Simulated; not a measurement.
# InSnTe2: one candidate of a structure search, part 3 of 3

Where does this trial cell of InSnTe2 go when cell and atoms are let free?

DFT PBE, scalar-relativistic, plane waves, PAW.

## Step 5: Final relaxation

The end of the coarse run is made exact in the group found at a tolerance of 0.06 Å and reduced to its primitive cell.

input.yaml reads:

```yaml
crystal:
  lattice:
    - [-2.2349410958, 2.2349410958, 6.326277813]
    - [2.2349410958, -2.2349410958, 6.326277813]
    - [2.2349410958, 2.2349410958, -6.326277813]
  atoms:
    - { symbol: In, position: [0.5, 0.5, 0.0] }
    - { symbol: Sn, position: [0.0, 0.0, 0.0] }
    - { symbol: Te, position: [0.2466916806, 0.2466916806, 0.0] }
    - { symbol: Te, position: [0.7533083194, 0.7533083194, 0.0] }
basis:
  ecutwfc: 420
kpoints:
  mp_grid: { grid: [14, 14, 14] }
hamiltonian:
  xc: pbe
scf:
  occupations: { method: gaussian, width: 0.1 }
output:
  forces: true
  stress: true
  eigenvalues: true
relax:
  adjacent_minimum: "off"
  f_tol: 0.01
  max_steps: 80
  cell: { stress_tol: 0.05 }
```

Started as:

```
dft run input.yaml --threads 1 --pin off --max-ram 2560MiB --backend cpu --events-out ev --progress --plain --runs-dir out
```

Log:

```text
Warning: RAYON_NUM_THREADS=1 ignored (pool sized by the plan → 1); use --threads N
basis.fft_grid_basis auto: the FFT boxes are laid along the combinations [[1, 0, 1], [0, 1, 1], [0, 0, 1]] of the cell's own vectors, 4.470, 4.470 and 7.072 Å long. The dense box has 30×30×48 points. Along the cell's own vectors, as sized, it would have 48×48×48, 2.56 times as many. Of the 16 symmetry operations that the crystal satisfies within crystal.symmetry.tolerance (time reversal apart; of a slab, those that keep its plane) the dense box along the cell's own vectors carries 16, and the one as laid loses 12 of those. basis.fft_grid_basis: typed keeps the cell's own vectors: state it where this run's energies or levels are differenced outside the engine with another run's, or held beside a run that keeps those vectors.
Engine: dft, x86_64-unknown-linux-gnu
Pseudopotentials: kind: paw
Pseudopotential: In, paw, valence charge 13, recommended cutoff 420 eV (normal), In.paw
Pseudopotential: Sn, paw, valence charge 14, recommended cutoff 420 eV (normal), Sn.paw
Pseudopotential: Te, paw, valence charge 16, recommended cutoff 420 eV (normal), Te.paw
Functional definition: PBE
  parameter kappa = 0.804
  parameter beta = 0.06672455060314922
  exchange = pbe_x(kappa = kappa, mu = beta*pi^2/3)
  correlation = pbe_c(beta = beta)
Crystal: 4 atoms, lattice volume = 126.398 Å³
Basis set: ecut = 420 eV, 2461 PW (Γ), FFT grids on a1+a3, a2+a3, a3, exchange–correlation on 60×60×96 points (8 copies of the dense FFT grid, shifted against one another)
Bands: 36, of which v1, the nominal top of the filled ones, is band 30 counted from 1 (29 counted from 0)
Symmetry: 16 space group operations
Space group: I4/mmm (ITA 139), of the structure as read, at distance tolerance 5.0e-5 Å
k-points: 244 of 2744
Non-local potential: In, projectors of the file, l = 0: 2, l = 1: 2, l = 2: 2, l = 3: 2
Non-local potential: Sn, projectors of the file, l = 0: 2, l = 1: 2, l = 2: 2, l = 3: 2
Non-local potential: Te, projectors of the file, l = 0: 2, l = 1: 2, l = 2: 2, l = 3: 2
PAW form: soft (Blöchl's): semilocal exchange-correlation on the pseudo side does not see the compensation charge
PAW one-centre angular grid: In, 590 points (default); XC on 64 Gauss nodes
PAW one-centre angular grid: Sn, 590 points (default); XC on 64 Gauss nodes
PAW one-centre angular grid: Te, 590 points (default); XC on 64 Gauss nodes
Initial density: superposition of atomic densities (neutral atoms: chi_scale 0, normalization atom), corrected by the library's trained network
Initial wavefunctions: pseudopotential atomic-orbital guess
Functional: x = pbe(κ = 0.804, μ = 0.2195149727645171), c = pbe(β = 0.06672455060314922)
SCF iter   1: F=—  HF=-25582.040444 eV  |F-HF|=—  |Δ(HF+E_count)|=         —  Δρ=1.35e-3  dr2=6.59e-3  ethr=1.77e-3  ⟨swp⟩=7.7  Hψ=38077  notcnv=0
preconditioner: auto → Kerker (q_TF=auto, 2.403 Å⁻¹)  [metal: Δε(μ)=0.003 eV  Ē_g=11.206 eV  σ=0.100 eV  W_gap=0.01  n_scr=32 (ndim 8)  ℏωp=17.8 eV  f_vac=0.009  D(μ)=2.83/eV (n_scr^D=16)]
SCF iter   2: F=—  HF=-25582.036742 eV  |F-HF|=—  |Δ(HF+E_count)|=   3.70e-3  Δρ=7.54e-4  dr2=2.33e-3  ethr=1.12e-5  ⟨swp⟩=2.0  Hψ=15385  notcnv=0
SCF iter   3: F=—  HF=-25582.036642 eV  |F-HF|=—  |Δ(HF+E_count)|=   9.97e-5  Δρ=4.32e-4  dr2=1.96e-4  ethr=3.95e-6  ⟨swp⟩=2.3  Hψ=13055  notcnv=0
SCF iter   4: F=—  HF=-25582.036561 eV  |F-HF|=—  |Δ(HF+E_count)|=   8.08e-5  Δρ=1.96e-4  dr2=4.45e-5  ethr=3.32e-7  ⟨swp⟩=2.0  Hψ=12159  notcnv=0
SCF iter   5: F=—  HF=-25582.036575 eV  |F-HF|=—  |Δ(HF+E_count)|=   1.38e-5  Δρ=9.75e-5  dr2=8.27e-6  ethr=7.54e-8  ⟨swp⟩=2.0  Hψ=15605  notcnv=0
SCF iter   6: F=—  HF=-25582.036572 eV  |F-HF|=—  |Δ(HF+E_count)|=   3.37e-6  Δρ=3.82e-5  dr2=1.38e-6  ethr=1.40e-8  ⟨swp⟩=3.0  Hψ=17714  notcnv=0
SCF iter   7: F=—  HF=-25582.036571 eV  |F-HF|=—  |Δ(HF+E_count)|=   5.72e-7  Δρ=1.09e-5  dr2=1.33e-7  ethr=2.34e-9  ⟨swp⟩=2.0  Hψ=12873  notcnv=0
SCF iter   8: F=-25582.036571 eV  HF=-25582.036571 eV  |F-HF|=2.91e-9  |Δ(HF+E_count)|=   4.53e-8  Δρ=1.92e-6  dr2=4.75e-9  ethr=1.69e-10  ⟨swp⟩=9.6  Hψ=39200  notcnv=0
SCF 1 converged in 8 iterations: F = -25582.036571 eV  dr2 = 4.75e-9
relax step   1: F+E_penalty+E_count = -25582.03657127 eV  Δ(F+E_penalty+E_count) = +0.000e0 eV  max|allowed force component| = 1.046e-2 eV/Å  Δτ_max = 0.0000 Å  P = +0.044 GPa  Ω = 126.398 Å³  (8 SCF iters, dr2 threshold 1.00e-7 eV, accepted)
Crystal: 4 atoms, lattice volume = 126.565 Å³
Basis set: ecut = 420 eV, 2469 PW (Γ), FFT grids on a1+a3, a2+a3, a3, exchange–correlation on 60×60×96 points (8 copies of the dense FFT grid, shifted against one another)
Initial density: handed on by an earlier stage of this run
Initial wavefunctions: those handed on with the density
iter 1 solved again at ethr=7.07e-7 eV; its pass at ethr=3.10e-3 eV (dr2=4.17e-4 eV) is discarded
SCF iter   1: F=—  HF=-25582.041870 eV  |F-HF|=—  |Δ(HF+E_count)|=         —  Δρ=4.22e-4  dr2=3.93e-4  ethr=7.07e-7  ⟨swp⟩=2.3  Hψ=52047  notcnv=0
preconditioner: auto → Kerker (q_TF=auto, 2.402 Å⁻¹)  [metal: Δε(μ)=0.002 eV  Ē_g=11.201 eV  σ=0.100 eV  W_gap=0.01  n_scr=32 (ndim 8)  ℏωp=17.8 eV  f_vac=0.008  D(μ)=2.90/eV (n_scr^D=16)]
SCF iter   2: F=—  HF=-25582.041841 eV  |F-HF|=—  |Δ(HF+E_count)|=   2.90e-5  Δρ=2.69e-4  dr2=1.66e-4  ethr=6.65e-7  ⟨swp⟩=1.0  Hψ=8784  notcnv=0
SCF iter   3: F=—  HF=-25582.041813 eV  |F-HF|=—  |Δ(HF+E_count)|=   2.84e-5  Δρ=3.96e-5  dr2=2.69e-6  ethr=2.81e-7  ⟨swp⟩=2.0  Hψ=10311  notcnv=0
SCF iter   4: F=-25582.041813 eV  HF=-25582.041813 eV  |F-HF|=1.08e-7  |Δ(HF+E_count)|=   7.90e-7  Δρ=1.24e-5  dr2=3.25e-7  ethr=6.78e-10  ⟨swp⟩=7.4  Hψ=41557  notcnv=0
SCF 2 converged in 4 iterations: F = -25582.041813 eV  dr2 = 3.25e-7
relax step   2: F+E_penalty+E_count = -25582.04181322 eV  Δ(F+E_penalty+E_count) = -5.242e-3 eV  max|allowed force component| = 7.085e-3 eV/Å  Δτ_max = 0.0042 Å  P = +0.038 GPa  Ω = 126.565 Å³  energy of the carried Pulay correction = -2.977e-5 eV  (4 SCF iters, dr2 threshold 4.00e-7 eV, accepted)
Crystal: 4 atoms, lattice volume = 126.763 Å³
Basis set: ecut = 420 eV, 2477 PW (Γ), FFT grids on a1+a3, a2+a3, a3, exchange–correlation on 60×60×96 points (8 copies of the dense FFT grid, shifted against one another)
iter 1 solved again at ethr=5.67e-8 eV; its pass at ethr=3.10e-3 eV (dr2=3.35e-5 eV) is discarded
SCF iter   1: F=—  HF=-25582.041956 eV  |F-HF|=—  |Δ(HF+E_count)|=         —  Δρ=1.26e-4  dr2=2.95e-5  ethr=5.67e-8  ⟨swp⟩=3.0  Hψ=48480  notcnv=0
preconditioner: auto → Kerker (q_TF=auto, 2.402 Å⁻¹)  [metal: Δε(μ)=0.002 eV  Ē_g=11.195 eV  σ=0.100 eV  W_gap=0.01  n_scr=32 (ndim 8)  ℏωp=17.8 eV  f_vac=0.008  D(μ)=2.94/eV (n_scr^D=24)]
SCF iter   2: F=—  HF=-25582.041964 eV  |F-HF|=—  |Δ(HF+E_count)|=   7.38e-6  Δρ=7.56e-5  dr2=1.02e-5  ethr=5.00e-8  ⟨swp⟩=1.0  Hψ=8784  notcnv=0
SCF iter   3: F=—  HF=-25582.041963 eV  |F-HF|=—  |Δ(HF+E_count)|=   1.28e-6  Δρ=1.47e-5  dr2=4.16e-7  ethr=1.74e-8  ⟨swp⟩=2.7  Hψ=15619  notcnv=0
SCF iter   4: F=-25582.041963 eV  HF=-25582.041963 eV  |F-HF|=5.23e-9  |Δ(HF+E_count)|=   1.06e-8  Δρ=3.46e-6  dr2=3.02e-8  ethr=1.23e-10  ⟨swp⟩=6.9  Hψ=36100  notcnv=0
SCF 3 converged in 4 iterations: F = -25582.041963 eV  dr2 = 3.02e-8
relax step   3: F+E_penalty+E_count = -25582.04196252 eV  Δ(F+E_penalty+E_count) = -1.493e-4 eV  max|allowed force component| = 4.758e-4 eV/Å  Δτ_max = 0.0031 Å  P = -0.005 GPa  Ω = 126.763 Å³  energy of the carried Pulay correction = -6.504e-5 eV  (4 SCF iters, dr2 threshold 7.24e-8 eV, accepted)
Initial wavefunctions: pseudopotential atomic-orbital guess (no wavefunctions were taken with the density)
iter 1 solved again at ethr=2.35e-7 eV; its pass at ethr=3.10e-3 eV (dr2=1.38e-4 eV) is discarded
SCF iter   1: F=—  HF=-25582.041832 eV  |F-HF|=—  |Δ(HF+E_count)|=         —  Δρ=8.95e-5  dr2=2.61e-7  ethr=2.35e-7  ⟨swp⟩=3.2  Hψ=61626  notcnv=0
SCF iter   2: F=—  HF=-25582.041981 eV  |F-HF|=—  |Δ(HF+E_count)|=   1.49e-4  Δρ=4.54e-5  dr2=7.27e-8  ethr=4.43e-10  ⟨swp⟩=2.5  Hψ=16095  notcnv=0
SCF iter   3: F=—  HF=-25582.042029 eV  |F-HF|=—  |Δ(HF+E_count)|=   4.77e-5  Δρ=1.98e-6  dr2=3.35e-9  ethr=1.23e-10  ⟨swp⟩=2.0  Hψ=10255  notcnv=0
SCF iter   4: F=—  HF=-25582.042029 eV  |F-HF|=—  |Δ(HF+E_count)|=   4.48e-8  Δρ=8.54e-7  dr2=9.81e-10  ethr=5.68e-12  ⟨swp⟩=2.2  Hψ=13335  notcnv=0
SCF iter   5: F=—  HF=-25582.042029 eV  |F-HF|=—  |Δ(HF+E_count)|=   8.68e-9  Δρ=1.81e-7  dr2=6.29e-11  ethr=1.66e-12  ⟨swp⟩=2.0  Hψ=11061  notcnv=0
SCF iter   6: F=-25582.042029 eV  HF=-25582.042029 eV  |F-HF|=3.64e-12  |Δ(HF+E_count)|=  3.64e-11  Δρ=6.88e-8  dr2=9.74e-12  ethr=1.00e-12  ⟨swp⟩=6.2  Hψ=33594  notcnv=0
SCF 4 converged in 6 iterations: F = -25582.042029 eV  dr2 = 9.74e-12
relax step   4: F+E_penalty+E_count = -25582.04202893 eV  Δ(F+E_penalty+E_count) = -6.641e-5 eV  max|allowed force component| = 4.479e-4 eV/Å  Δτ_max = 0.0000 Å  P = -0.005 GPa  Ω = 126.763 Å³  stress off target by 1.08e-2 GPa  SCF on the basis re-selected at this cell (its energy is not comparable with the rows above)  (6 SCF iters)
basis re-selected at this cell: Δ(F+E_penalty+E_count) = -6.641e-5 eV, ΔP = -0.000 GPa vs the last step (what re-selecting the basis moved, of the pressure what is left beyond the Pulay correction that the steps carried, after the strain that the cell walked since its last selection, with what the two solves' SCF thresholds leave and, on support functions, any second-order correction that the steps lacked; it is no measure of the basis error at this ecutwfc). This SCF's stress stands 1.08e-2 GPa from its target on what of the cell is left free (relax.cell.stress_tol is 5.00e-2 GPa) and its largest allowed force component is 4.48e-4 eV/Å (relax.f_tol is 1.00e-2 eV/Å): within both
SCF converged after 6 iterations
Free energy (F): -25582.042029 eV
Harris-Foulkes:  -25582.042029 eV  (|F-HF|=3.64e-12)
Internal energy: -25582.027322 eV  (E = F + TS)
E sigma→0 (E₀):  -25582.034676 eV
Entropy (-TS):   -0.014707 eV (-3.677 meV/atom)
Fermi energy:    8.905775 eV
--- Per-component energies (eV) ---
  E_band       = -669.846460
  E_kinetic    = 786.530113
  E_local      = -4635.319041  (includes V_loc(G=0)·N_el)
  E_nonlocal   = -287.217910
  E_hartree    = 2640.485950
  E_xc         = -846.030083
  E_vxc        = -402.651992  (∫ρ·V_xc dr)
  E_paw        = -17611.862553  (= ΣΔE_a)
  E_vpaw       = -1412.159276  (= ΣTr[D̂ρ^β])
  E_aug_tail   = -0.000310  (compensation charges beyond the density's cutoff)
  E_ewald      = -5628.613489
  E_smearing   = -0.014707  (= −TS)
  E_closure    = 0.000000  (closes the sum)
  Σ components = -25582.042029   (vs F -25582.042029, Δ=0.00e0)
--- Forces (eV/Å), atoms counted from 1 ---
  atom   1  In    -0.00000000     0.00000000     0.00000000
  atom   2  Sn     0.00000000     0.00000000     0.00000000
  atom   3  Te     0.00000000    -0.00000000     0.00044787
  atom   4  Te     0.00000000    -0.00000000    -0.00044787
  max |Σ_I F_I| component: 1.30e-18 eV/Å
--- Stress (GPa, compression-positive) ---
       -0.010795      -0.000000       0.000000
       -0.000000      -0.010795       0.000000
        0.000000       0.000000       0.005173
  P = ⅓ Tr σ = -0.0055 GPa (-0.055 kbar)
--- Band table (eV; the first three rows and the last of 244) ---
  k-point 0: bands = ["-28.3403", "-28.3093", "-28.2710", "-28.2328", "-28.2146", "-28.2146", "-28.1995", "-28.1972", "-28.1972", "-28.1611", "-12.4810", "-12.4433", "-12.4433", "-12.4070", "-12.3918", "-5.5715", "-5.4898", "-5.4898", "-5.4764", "-5.4742", "-4.0788", "-0.1558", "0.9682", "3.9138", "5.1430", "5.1430", "6.0374", "8.4607", "8.4607", "10.8211", "10.9928", "10.9928", "11.8415", "12.1218", "13.1995", "13.4367"]
  k-point 1: bands = ["-28.3377", "-28.3083", "-28.2718", "-28.2355", "-28.2147", "-28.2137", "-28.1985", "-28.1982", "-28.1971", "-28.1620", "-12.4806", "-12.4434", "-12.4434", "-12.4068", "-12.3910", "-5.5696", "-5.4905", "-5.4902", "-5.4799", "-5.4727", "-4.0143", "-0.3178", "1.0351", "3.9744", "5.0279", "5.4701", "5.6938", "8.2701", "8.8599", "10.2615", "10.8257", "11.0483", "12.0954", "12.1407", "13.2682", "13.5173"]
  k-point 2: bands = ["-28.3306", "-28.3055", "-28.2743", "-28.2435", "-28.2149", "-28.2111", "-28.2008", "-28.1969", "-28.1955", "-28.1642", "-12.4796", "-12.4437", "-12.4436", "-12.4064", "-12.3889", "-5.5643", "-5.4922", "-5.4911", "-5.4895", "-5.4683", "-3.8235", "-0.7046", "1.2339", "4.1613", "4.7358", "5.0669", "6.3378", "7.8207", "8.7795", "9.3798", "11.1697", "11.2130", "12.0911", "12.7976", "13.0176", "13.5446"]
  k-point 243: bands = ["-28.3403", "-28.3093", "-28.2710", "-28.2328", "-28.2146", "-28.2146", "-28.1995", "-28.1972", "-28.1972", "-28.1612", "-12.4806", "-12.4433", "-12.4433", "-12.4070", "-12.3918", "-5.5599", "-5.4894", "-5.4894", "-5.4764", "-5.4742", "-4.0314", "-0.2789", "0.3676", "5.0330", "5.0330", "6.4801", "7.2593", "7.6519", "8.5797", "8.9083", "8.9083", "11.0272", "11.0272", "11.5206", "14.2947", "14.2947"]
--- Relaxed structure (3 steps of the walk, 3 accepted, 1 SCFs on fresh bases) ---
  F+E_penalty+E_count = -25582.04202893 eV   max|allowed force component| = 4.479e-4 eV/Å   (the final SCF, on the basis selected at the relaxed cell)
  cell:  # Å, volume = 126.7631 Å³
    - [-2.2252134829291137, 2.2252134829291137, 6.400137869985431]
    - [2.2252134829291137, -2.2252134829291137, 6.400137869985431]
    - [2.2252134829291137, 2.2252134829291137, -6.400137869985431]
  atoms:
    - { symbol: In, position: [0.5, 0.5, -8.641932734853549e-35] }
    - { symbol: Sn, position: [2.570711098691134e-20, 2.570711098691134e-20, 7.447623581186821e-36] }
    - { symbol: Te, position: [0.2461163924305676, 0.2461163924305676, -7.053214707739023e-35] }
    - { symbol: Te, position: [0.7538836075694323, 0.7538836075694323, -1.7804505251310604e-34] }
```

Run time: 78 s. Hardware: 1 thread of AMD EPYC 9R45 (Zen 5), shared host; peak memory 1.1 GiB.

The steps of the relaxation:

```csv
step,energy from step 1 (eV/cell),largest force component (eV/Å),pressure (GPa),volume (Å³)
1,0.0000,0.0105,0.04,126.40
2,-0.0052,0.0071,0.04,126.56
3,-0.0054,0.0005,-0.01,126.76
4,-0.0055,0.0004,-0.01,126.76
```

Step 1 is the start. Step 4 repeats the geometry before it on a plane-wave basis chosen anew for that cell, so its energy need not be comparable with the rows above.

Lengths and angles in the start's conventional setting:

|  | before | after | change |
| --- | --- | --- | --- |
| a (Å) | 4.470 | 4.450 | -0.4 % |
| b (Å) | 4.470 | 4.450 | -0.4 % |
| c (Å) | 12.653 | 12.800 | +1.2 % |
| volume (Å³/atom) | 31.60 | 31.69 | +0.3 % |
| shortest distance (Å) | 3.121 | 3.147 | +0.8 % |
| space group (0.01 Å) | I4/mmm | I4/mmm | same |

The run keeps the 16 symmetry operations of the start, so it could not have lowered the symmetry.

## Step 6: Changed: lower_state_search standard, preconditioner none

Changes to input.yaml since step 5:

```diff
@@ -18,6 +18,8 @@
   occupations: { method: gaussian, width: 0.1 }
+  lower_state_search: standard
+  mixing: { preconditioner: none }
 output:
   forces: true
+  eigenvalues: true
   stress: true
-  eigenvalues: true
 relax:
```

Started as:

```
dft run input.yaml --threads 1 --pin off --max-ram 2560MiB --backend cpu --events-out ev --progress --plain --runs-dir out
```

Log (excerpt; [...] marks lines left out):

```text
Warning: RAYON_NUM_THREADS=1 ignored (pool sized by the plan → 1); use --threads N
[...]
[... 5 set-up lines as earlier in the session ...]
[...]
Crystal: 4 atoms, lattice volume = 126.398 Å³
[...]
    - [-2.2252256040586453, 2.2252256040586453, 6.400128617222399]
    - [2.2252256040586453, -2.2252256040586453, 6.400128617222399]
    - [2.2252256040586453, 2.2252256040586453, -6.400128617222399]
  atoms:
    - { symbol: In, position: [0.5, 0.5, 2.2774498357667737e-36] }
    - { symbol: Sn, position: [1.713807399127422e-20, 1.7138073991274216e-20, 5.964410410357242e-36] }
    - { symbol: Te, position: [0.24611523323836473, 0.24611523323836473, -5.718665202145366e-36] }
    - { symbol: Te, position: [0.7538847667616351, 0.7538847667616351, -5.000375013161855e-36] }
```

It took 77 s on 1 thread of AMD EPYC 9R45 (Zen 5), shared host; peak memory 1.1 GiB.

```csv
run,ending,energy change,pressure (GPa),gap (eV),force (eV/Å),cycles,time
step 5,converged,0,0.0,0.00,0.00,-,78 s
variant,converged,0.0 meV/atom,0.0,0.00,0.00,-,77 s
```

Changing the search for lower states and mixing leaves the energy as it was (0.0 meV/atom).

## Step 7: Results

What follows sums up all 3 parts. Changes of volume or cell count from the first structure of part 1.

| quantity | value |
| --- | --- |
| symmetry at the end (tolerance 0.05 Å) | space group I4/mmm (No. 139) |
| conventional cell | a = 4.450 Å, b = 4.450 Å, c = 12.800 Å, α = 90.00°, β = 90.00°, γ = 90.00° |
| volume | 31.69 Å³/atom |
| energy over the elements, grey Sn | -0.02 eV/atom |
| gap on the mesh | none (metal) |

What this shows: The space group I4/mmm (No. 139) is kept, and the volume per atom shrinks by 15.9 % from the first guess. The formation energy of this structure is too near zero to say whether it is bound against the elements. No finished test with a distortion of lower symmetry is shown, so the end may be a saddle point. Spin-orbit coupling is left out for Te.
